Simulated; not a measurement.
# Al63GeN64 defect cell: magnetic states, part 3 of 4


DFT PBE, scalar-relativistic, plane waves, PAW.

### Step 4. Relaxing the atoms: total moment held at 1 μB, charge +0

It takes the final geometry of step 2.

The input, input.yaml:

```yaml
crystal:
  lattice:
    - [12.4480000001, 0.0, 0.0]
    - [-6.224, 10.7802842264, 0.0]
    - [0.0, 0.0, 9.96]
  atoms:
    - { symbol: Ge, position: [0.0833333333, 0.1666666667, 0.0008680236] }
    - { symbol: Al, position: [0.0833333333, 0.1666666667, 0.5006115594] }
    - { symbol: Al, position: [0.0820329731, 0.4180204087, 0.0008645976] }
    - { symbol: Al, position: [0.0830675181, 0.4170336277, 0.5000479956] }
    - { symbol: Al, position: [0.0833419153, 0.6666709577, -0.000273924] }
    - { symbol: Al, position: [0.0832101578, 0.6666050789, 0.499888974] }
    - { symbol: Al, position: [0.0820329731, 0.9140125644, 0.0008645976] }
    - { symbol: Al, position: [0.0830675181, 0.9160338903, 0.5000479956] }
    - { symbol: Al, position: [0.3359874356, 0.1679670269, 0.0008645976] }
    - { symbol: Al, position: [0.3339661097, 0.1669324819, 0.5000479956] }
    - { symbol: Al, position: [0.3359874356, 0.4180204087, 0.0008645976] }
    - { symbol: Al, position: [0.3339661097, 0.4170336277, 0.5000479956] }
    - { symbol: Al, position: [0.3335011061, 0.6670022122, 0.0001110908] }
    - { symbol: Al, position: [0.3334097026, 0.6668194051, 0.4998293507] }
    - { symbol: Al, position: [0.3335011061, 0.9164988939, 0.0001110908] }
    - { symbol: Al, position: [0.3334097026, 0.9165902974, 0.4998293507] }
    - { symbol: Al, position: [0.5833290423, 0.1666580847, -0.000273924] }
    - { symbol: Al, position: [0.5833949211, 0.1667898422, 0.499888974] }
    - { symbol: Al, position: [0.5839037756, 0.4169518878, -0.0001066141] }
    - { symbol: Al, position: [0.5836538226, 0.4168269113, 0.4999097206] }
    - { symbol: Al, position: [0.5833290423, 0.6666709577, -0.000273924] }
    - { symbol: Al, position: [0.5833949211, 0.6666050789, 0.499888974] }
    - { symbol: Al, position: [0.5829977878, 0.9164988939, 0.0001110908] }
    - { symbol: Al, position: [0.5831805949, 0.9165902974, 0.4998293507] }
    - { symbol: Al, position: [0.8319795913, 0.1679670269, 0.0008645976] }
    - { symbol: Al, position: [0.8329663723, 0.1669324819, 0.5000479956] }
    - { symbol: Al, position: [0.8330481122, 0.4169518878, -0.0001066141] }
    - { symbol: Al, position: [0.8331730887, 0.4168269113, 0.4999097206] }
    - { symbol: Al, position: [0.8330481122, 0.6660962244, -0.0001066141] }
    - { symbol: Al, position: [0.8331730887, 0.6663461774, 0.4999097206] }
    - { symbol: Al, position: [0.8319795913, 0.9140125644, 0.0008645976] }
    - { symbol: Al, position: [0.8329663723, 0.9160338903, 0.5000479956] }
    - { symbol: Al, position: [0.1680380679, 0.0819619321, 0.2518321527] }
    - { symbol: Al, position: [0.1668786747, 0.0831213253, 0.7465987594] }
    - { symbol: Al, position: [0.1680380679, 0.3360761357, 0.2518321527] }
    - { symbol: Al, position: [0.1668786747, 0.3337573495, 0.7465987594] }
    - { symbol: Al, position: [0.1668632916, 0.5838755113, 0.2501457985] }
    - { symbol: Al, position: [0.1669099818, 0.5837608216, 0.7494864698] }
    - { symbol: Al, position: [0.1668632916, 0.8329877803, 0.2501457985] }
    - { symbol: Al, position: [0.1669099818, 0.8331491603, 0.7494864698] }
    - { symbol: Al, position: [0.4170122197, 0.0831367084, 0.2501457985] }
    - { symbol: Al, position: [0.4168508397, 0.0830900182, 0.7494864698] }
    - { symbol: Al, position: [0.4172350464, 0.3336175232, 0.2505855032] }
    - { symbol: Al, position: [0.4171362634, 0.3335681317, 0.7496197596] }
    - { symbol: Al, position: [0.4170122197, 0.5838755113, 0.2501457985] }
    - { symbol: Al, position: [0.4168508397, 0.5837608216, 0.7494864698] }
    - { symbol: Al, position: [0.4166666667, 0.8333333333, 0.2500177369] }
    - { symbol: Al, position: [0.4166666667, 0.8333333333, 0.7496311205] }
    - { symbol: Al, position: [0.6661244887, 0.0831367084, 0.2501457985] }
    - { symbol: Al, position: [0.6662391784, 0.0830900182, 0.7494864698] }
    - { symbol: Al, position: [0.666684339, 0.333368678, 0.2499378974] }
    - { symbol: Al, position: [0.6666807793, 0.3333615587, 0.749731747] }
    - { symbol: Al, position: [0.666684339, 0.583315661, 0.2499378974] }
    - { symbol: Al, position: [0.6666807793, 0.5833192207, 0.749731747] }
    - { symbol: Al, position: [0.6661244887, 0.8329877803, 0.2501457985] }
    - { symbol: Al, position: [0.6662391784, 0.8331491603, 0.7494864698] }
    - { symbol: Al, position: [0.9139238643, 0.0819619321, 0.2518321527] }
    - { symbol: Al, position: [0.9162426505, 0.0831213253, 0.7465987594] }
    - { symbol: Al, position: [0.9163824768, 0.3336175232, 0.2505855032] }
    - { symbol: Al, position: [0.9164318683, 0.3335681317, 0.7496197596] }
    - { symbol: Al, position: [0.916631322, 0.583315661, 0.2499378974] }
    - { symbol: Al, position: [0.9166384413, 0.5833192207, 0.749731747] }
    - { symbol: Al, position: [0.9163824768, 0.8327649536, 0.2505855032] }
    - { symbol: Al, position: [0.9164318683, 0.8328637366, 0.7496197596] }
    - { symbol: "N", position: [0.0833333333, 0.1666666667, 0.1907291511] }
    - { symbol: "N", position: [0.0833333333, 0.1666666667, 0.6916446891] }
    - { symbol: "N", position: [0.0833044526, 0.416423736, 0.1910580505] }
    - { symbol: "N", position: [0.0833458474, 0.4166191187, 0.691383199] }
    - { symbol: "N", position: [0.0833363599, 0.66666818, 0.190689683] }
    - { symbol: "N", position: [0.0833295791, 0.6666647895, 0.691057964] }
    - { symbol: "N", position: [0.0833044526, 0.9168807166, 0.1910580505] }
    - { symbol: "N", position: [0.0833458474, 0.9167267287, 0.691383199] }
    - { symbol: "N", position: [0.3331192834, 0.1666955474, 0.1910580505] }
    - { symbol: "N", position: [0.3332732713, 0.1666541526, 0.691383199] }
    - { symbol: "N", position: [0.3331192834, 0.416423736, 0.1910580505] }
    - { symbol: "N", position: [0.3332732713, 0.4166191187, 0.691383199] }
    - { symbol: "N", position: [0.3332960871, 0.6665921743, 0.190982866] }
    - { symbol: "N", position: [0.3333268729, 0.6666537459, 0.6909221105] }
    - { symbol: "N", position: [0.3332960871, 0.9167039129, 0.190982866] }
    - { symbol: "N", position: [0.3333268729, 0.9166731271, 0.6909221105] }
    - { symbol: "N", position: [0.58333182, 0.1666636401, 0.190689683] }
    - { symbol: "N", position: [0.5833352105, 0.1666704209, 0.691057964] }
    - { symbol: "N", position: [0.5832276437, 0.4166138219, 0.1908549835] }
    - { symbol: "N", position: [0.5833135006, 0.4166567503, 0.6910365481] }
    - { symbol: "N", position: [0.58333182, 0.66666818, 0.190689683] }
    - { symbol: "N", position: [0.5833352105, 0.6666647895, 0.691057964] }
    - { symbol: "N", position: [0.5834078257, 0.9167039129, 0.190982866] }
    - { symbol: "N", position: [0.5833462541, 0.9166731271, 0.6909221105] }
    - { symbol: "N", position: [0.833576264, 0.1666955474, 0.1910580505] }
    - { symbol: "N", position: [0.8333808813, 0.1666541526, 0.691383199] }
    - { symbol: "N", position: [0.8333861781, 0.4166138219, 0.1908549835] }
    - { symbol: "N", position: [0.8333432497, 0.4166567503, 0.6910365481] }
    - { symbol: "N", position: [0.8333861781, 0.6667723563, 0.1908549835] }
    - { symbol: "N", position: [0.8333432497, 0.6666864994, 0.6910365481] }
    - { symbol: "N", position: [0.833576264, 0.9168807166, 0.1910580505] }
    - { symbol: "N", position: [0.8333808813, 0.9167267287, 0.691383199] }
    - { symbol: "N", position: [0.166448776, 0.083551224, 0.4415586462] }
    - { symbol: "N", position: [0.1660156156, 0.0839843844, 0.9410436307] }
    - { symbol: "N", position: [0.166448776, 0.3328975521, 0.4415586462] }
    - { symbol: "N", position: [0.1660156156, 0.3320312312, 0.9410436307] }
    - { symbol: "N", position: [0.1666217151, 0.5832275973, 0.4410300836] }
    - { symbol: "N", position: [0.1668491834, 0.5829923617, 0.9408033147] }
    - { symbol: "N", position: [0.1666217151, 0.8333941178, 0.4410300836] }
    - { symbol: "N", position: [0.1668491834, 0.8338568218, 0.9408033147] }
    - { symbol: "N", position: [0.4166058822, 0.0833782849, 0.4410300836] }
    - { symbol: "N", position: [0.4161431782, 0.0831508166, 0.9408033147] }
    - { symbol: "N", position: [0.4166530773, 0.3333265386, 0.4413048631] }
    - { symbol: "N", position: [0.4165199412, 0.3332599706, 0.9410088928] }
    - { symbol: "N", position: [0.4166058822, 0.5832275973, 0.4410300836] }
    - { symbol: "N", position: [0.4161431782, 0.5829923617, 0.9408033147] }
    - { symbol: "N", position: [0.4166666667, 0.8333333333, 0.4409254425] }
    - { symbol: "N", position: [0.4166666667, 0.8333333333, 0.9408557888] }
    - { symbol: "N", position: [0.6667724027, 0.0833782849, 0.4410300836] }
    - { symbol: "N", position: [0.6670076383, 0.0831508166, 0.9408033147] }
    - { symbol: "N", position: [0.6666502756, 0.3333005512, 0.4409294062] }
    - { symbol: "N", position: [0.6665814985, 0.333162997, 0.9408791325] }
    - { symbol: "N", position: [0.6666502756, 0.5833497244, 0.4409294062] }
    - { symbol: "N", position: [0.6665814985, 0.5834185015, 0.9408791325] }
    - { symbol: "N", position: [0.6667724027, 0.8333941178, 0.4410300836] }
    - { symbol: "N", position: [0.6670076383, 0.8338568218, 0.9408033147] }
    - { symbol: "N", position: [0.9171024479, 0.083551224, 0.4415586462] }
    - { symbol: "N", position: [0.9179687688, 0.0839843844, 0.9410436307] }
    - { symbol: "N", position: [0.9166734614, 0.3333265386, 0.4413048631] }
    - { symbol: "N", position: [0.9167400294, 0.3332599706, 0.9410088928] }
    - { symbol: "N", position: [0.9166994488, 0.5833497244, 0.4409294062] }
    - { symbol: "N", position: [0.916837003, 0.5834185015, 0.9408791325] }
    - { symbol: "N", position: [0.9166734614, 0.8333469227, 0.4413048631] }
    - { symbol: "N", position: [0.9167400294, 0.8334800588, 0.9410088928] }
scf:
  occupations: { method: fixed }
output:
  forces: true
  stress: false
  eigenvalues: true
  efg: {}
hamiltonian:
  xc: pbe
kpoints:
  mp_grid: { grid: [1, 1, 1] }
relax:
  f_tol: 0.03
  max_steps: 50
magnetization:
  spin_polarized: true
  initial_magnetization: 1
  spin_locking: { lock_magnetization: hard }
```

Command:

```bash
$ dft run input.yaml --threads 8 --pin off --max-ram 24576MiB --backend cpu --events-out ev --progress --plain --runs-dir out
```

Standard output:

```text
Warning: RAYON_NUM_THREADS=8 ignored (pool sized by the plan → 8); use --threads N
Engine: dft, x86_64-unknown-linux-gnu
Pseudopotentials: kind: paw
Pseudopotential: Ge, paw, valence charge 14, recommended cutoff 420 eV (normal), Ge.paw
Pseudopotential: Al, paw, valence charge 3, recommended cutoff 420 eV (normal), Al.paw
Pseudopotential: N, paw, valence charge 5, recommended cutoff 420 eV (normal), N.paw
Functional definition: PBE
  parameter kappa = 0.804
  parameter beta = 0.06672455060314922
  exchange = pbe_x(kappa = kappa, mu = beta*pi^2/3)
  correlation = pbe_c(beta = beta)
Crystal: 128 atoms, lattice volume = 1336.562 Å³
Basis set: ecut = 420 eV, 26061 PW (Γ), exchange–correlation on 180×180×144 points (8 copies of the dense FFT grid, shifted against one another)
Bands: 390, of which v1, the nominal top of the filled ones, is band 262 counted from 1 (261 counted from 0)
Symmetry: 6 space group operations
Space group: P3m1 (ITA 156), of the structure as read, at distance tolerance 1.1e-4 Å
Magnetic group: BNS 156.49 (UNI 1279), of the structure as read, at distance tolerance 1.1e-4 Å
k-points: 1
Non-local potential: Ge, projectors of the file, l = 0: 2, l = 1: 2, l = 2: 3, l = 3: 1
Non-local potential: Al, projectors of the file, l = 0: 2, l = 1: 2, l = 2: 1
Non-local potential: N, projectors of the file, l = 0: 2, l = 1: 2, l = 2: 1
PAW form: soft (Blöchl's): semilocal exchange-correlation on the pseudo side does not see the compensation charge
PAW one-centre angular grid: Ge, 590 points (default); XC on 64 Gauss nodes
PAW one-centre angular grid: Al, 110 points (default); XC on 64 Gauss nodes
PAW one-centre angular grid: N, 110 points (default); XC on 64 Gauss nodes
Initial density: superposition of atomic densities (chi_scale 0.1, normalization cell, long waves kept (reshape's long-wave potential 0.06 eV rms))
Starting moments: Σ|m| = 1 μB on 128 of 128 sites
Initial wavefunctions: pseudopotential atomic-orbital guess
Functional: x = pbe(κ = 0.804, μ = 0.2195149727645171), c = pbe(β = 0.06672455060314922)
SCF iter   1: F=—  HF=-62996.910701 eV  |F-HF|=—  |Δ(HF+E_count)|=         —  Δρ=7.00e-2 (↑6.98e-2 ↓7.00e-2)  dr2=3.18e2  dr2_m=1.39e-3  M=1.000 μB ∫|m|=1.002 μB  β_m=0.30  ethr=3.10e-3  ⟨swp⟩=5.0  Hψ=2850  notcnv=0  defer=232
preconditioner: auto → Resta (q_TF=auto, 2.333 Å⁻¹)  ε∞=3.6  [insulator: Δε(μ)=1.608 eV  Ē_g=14.266 eV  n_scr=282 (ndim 8)  ℏωp=23.0 eV  f_vac=0.000  ε∞_Penn≈3.6]
spin=Collinear: Resta preconditioning applied to the charge; magnetization (m = ρ↑ − ρ↓) channel mixes plain (no charge-response kernel on spin).
SCF iter   2: F=—  HF=-62923.626779 eV  |F-HF|=—  |Δ(HF+E_count)|=    7.33e1  Δρ=3.33e-2 (↑3.31e-2 ↓3.33e-2)  dr2=7.42e1  dr2_m=1.06e-3  M=1.000 μB ∫|m|=1.009 μB  β_m=0.43  ethr=3.10e-3  ⟨swp⟩=3.0  Hψ=1427  notcnv=0  defer=244
SCF iter   3: F=—  HF=-62904.098282 eV  |F-HF|=—  |Δ(HF+E_count)|=    1.95e1  Δρ=1.41e-2 (↑1.39e-2 ↓1.41e-2)  dr2=5.83e0  dr2_m=1.18e-3  M=1.000 μB ∫|m|=1.034 μB  β_m=0.70  ethr=3.10e-3  ⟨swp⟩=2.0  Hψ=1406  notcnv=0  defer=242
SCF iter   4: F=—  HF=-62903.579260 eV  |F-HF|=—  |Δ(HF+E_count)|=   5.19e-1  Δρ=1.43e-3 (↑1.43e-3 ↓1.42e-3)  dr2=9.46e-2  dr2_m=2.69e-5  M=1.000 μB ∫|m|=1.063 μB  β_m=0.76  ethr=1.11e-3  ⟨swp⟩=2.0  Hψ=726  notcnv=0  defer=249
SCF iter   5: F=—  HF=-62903.613993 eV  |F-HF|=—  |Δ(HF+E_count)|=   3.47e-2  Δρ=6.14e-4 (↑6.14e-4 ↓5.48e-4)  dr2=1.68e-2  dr2_m=5.14e-5  M=1.000 μB ∫|m|=1.069 μB  β_m=0.77  ethr=1.81e-5  ⟨swp⟩=3.0  Hψ=1062  notcnv=0  defer=253
SCF iter   6: F=—  HF=-62903.617215 eV  |F-HF|=—  |Δ(HF+E_count)|=   3.22e-3  Δρ=2.53e-4 (↑2.53e-4 ↓2.50e-4)  dr2=3.00e-3  dr2_m=6.93e-7  M=1.000 μB ∫|m|=1.070 μB  β_m=0.78  ethr=3.22e-6  ⟨swp⟩=2.0  Hψ=1297  notcnv=0  defer=253
SCF iter   7: F=—  HF=-62903.618133 eV  |F-HF|=—  |Δ(HF+E_count)|=   9.17e-4  Δρ=6.91e-5 (↑6.91e-5 ↓6.75e-5)  dr2=2.52e-4  dr2_m=2.00e-7  M=1.000 μB ∫|m|=1.070 μB  β_m=0.87  ethr=5.73e-7  ⟨swp⟩=2.0  Hψ=1053  notcnv=0  defer=253
[... 501 lines left out ...]
    - { symbol: N, position: [0.33373870211267975, 0.4167820069348014, 0.6910393902525582] }
    - { symbol: N, position: [0.33332679783406066, 0.6666535956681215, 0.1910151423385931] }
    - { symbol: N, position: [0.33334119573930165, 0.6666823914786033, 0.6909045527425337] }
    - { symbol: N, position: [0.3333267978340607, 0.9166732021659396, 0.1910151423385931] }
    - { symbol: N, position: [0.33334119573930165, 0.9166588042606983, 0.6909045527425337] }
    - { symbol: N, position: [0.583392699831583, 0.16678539966316624, 0.19091537122861044] }
    - { symbol: N, position: [0.5833187816269805, 0.16663756325396115, 0.6909766662816815] }
    - { symbol: N, position: [0.5832734563750295, 0.4166367281875148, 0.19090149399225892] }
    - { symbol: N, position: [0.5834237515571067, 0.4167118757785534, 0.6910991030302329] }
    - { symbol: N, position: [0.583392699831583, 0.666607300168417, 0.19091537122861044] }
    - { symbol: N, position: [0.5833187816269805, 0.6666812183730193, 0.6909766662816815] }
    - { symbol: N, position: [0.5833464043318788, 0.9166732021659395, 0.1910151423385931] }
    - { symbol: N, position: [0.5833176085213966, 0.9166588042606985, 0.6909045527425337] }
    - { symbol: N, position: [0.8334501152615071, 0.16656544093440998, 0.19104586012170033] }
    - { symbol: N, position: [0.8332179930651986, 0.16695669517787842, 0.6910393902525582] }
    - { symbol: N, position: [0.8333632718124852, 0.41663672818751474, 0.19090149399225892] }
    - { symbol: N, position: [0.8332881242214465, 0.4167118757785534, 0.6910991030302329] }
    - { symbol: N, position: [0.8333632718124853, 0.6667265436249705, 0.19090149399225892] }
    - { symbol: N, position: [0.8332881242214465, 0.6665762484428933, 0.6910991030302329] }
    - { symbol: N, position: [0.833450115261507, 0.9168846743270971, 0.19104586012170033] }
    - { symbol: N, position: [0.8332179930651987, 0.9162612978873204, 0.6910393902525582] }
    - { symbol: N, position: [0.16670415432828883, 0.08329584567171118, 0.442178184788034] }
    - { symbol: N, position: [0.16724573230380188, 0.0827542676961981, 0.9399748258410441] }
    - { symbol: N, position: [0.16670415432828886, 0.33340830865657767, 0.442178184788034] }
    - { symbol: N, position: [0.16724573230380185, 0.33449146460760376, 0.9399748258410441] }
    - { symbol: N, position: [0.16667187432244035, 0.5833719633321125, 0.44090931373519937] }
    - { symbol: N, position: [0.16682818408991523, 0.5835314838809609, 0.940913168726418] }
    - { symbol: N, position: [0.16667187432244032, 0.833299910990328, 0.44090931373519937] }
    - { symbol: N, position: [0.16682818408991523, 0.8332967002089545, 0.940913168726418] }
    - { symbol: N, position: [0.41670008900967204, 0.08332812567755964, 0.44090931373519937] }
    - { symbol: N, position: [0.4167032997910455, 0.08317181591008485, 0.940913168726418] }
    - { symbol: N, position: [0.41679823816319345, 0.33339911908159686, 0.4409563004090907] }
    - { symbol: N, position: [0.4165530198719041, 0.33327650993595204, 0.9412063466723429] }
    - { symbol: N, position: [0.41670008900967204, 0.5833719633321125, 0.44090931373519937] }
    - { symbol: N, position: [0.4167032997910455, 0.5835314838809605, 0.940913168726418] }
    - { symbol: N, position: [0.41666666666666663, 0.8333333333333334, 0.44093287392722064] }
    - { symbol: N, position: [0.41666666666666663, 0.8333333333333334, 0.9409147179527573] }
    - { symbol: N, position: [0.6666280366678875, 0.08332812567755964, 0.44090931373519937] }
    - { symbol: N, position: [0.6664685161190391, 0.08317181591008486, 0.940913168726418] }
    - { symbol: N, position: [0.6666825397925119, 0.33336507958502387, 0.4410083033943622] }
    - { symbol: N, position: [0.6666191405761648, 0.33323828115232973, 0.9409591085382149] }
    - { symbol: N, position: [0.666682539792512, 0.5833174602074881, 0.4410083033943622] }
    - { symbol: N, position: [0.6666191405761648, 0.5833808594238351, 0.9409591085382149] }
    - { symbol: N, position: [0.6666280366678874, 0.8332999109903279, 0.44090931373519937] }
    - { symbol: N, position: [0.6664685161190393, 0.8332967002089546, 0.940913168726418] }
    - { symbol: N, position: [0.9165916913434222, 0.0832958456717112, 0.442178184788034] }
    - { symbol: N, position: [0.9155085353923964, 0.0827542676961981, 0.9399748258410441] }
    - { symbol: N, position: [0.9166008809184033, 0.33339911908159675, 0.4409563004090907] }
    - { symbol: N, position: [0.9167234900640481, 0.33327650993595204, 0.9412063466723429] }
    - { symbol: N, position: [0.9166349204149762, 0.583317460207488, 0.4410083033943622] }
    - { symbol: N, position: [0.9167617188476702, 0.5833808594238352, 0.9409591085382149] }
    - { symbol: N, position: [0.9166008809184032, 0.8332017618368065, 0.4409563004090907] }
    - { symbol: N, position: [0.916723490064048, 0.8334469801280961, 0.9412063466723429] }
```

Wall time 37 s (8 threads of Intel Xeon 6975P-C (Granite Rapids), shared host); peak memory 3.2 GiB.

Step by step:

| step | energy from step 1 (eV/cell) | largest force component (eV/Å) |
| --- | --- | --- |
| 1 | 0.0000 | 0.3466 |
| 2 | -0.0140 | 0.2481 |
| 3 | -0.0269 | 0.0381 |
| 4 | -0.0274 | 0.0271 |

Step 1 is the start.

(Part 3 of 4 ends here.)
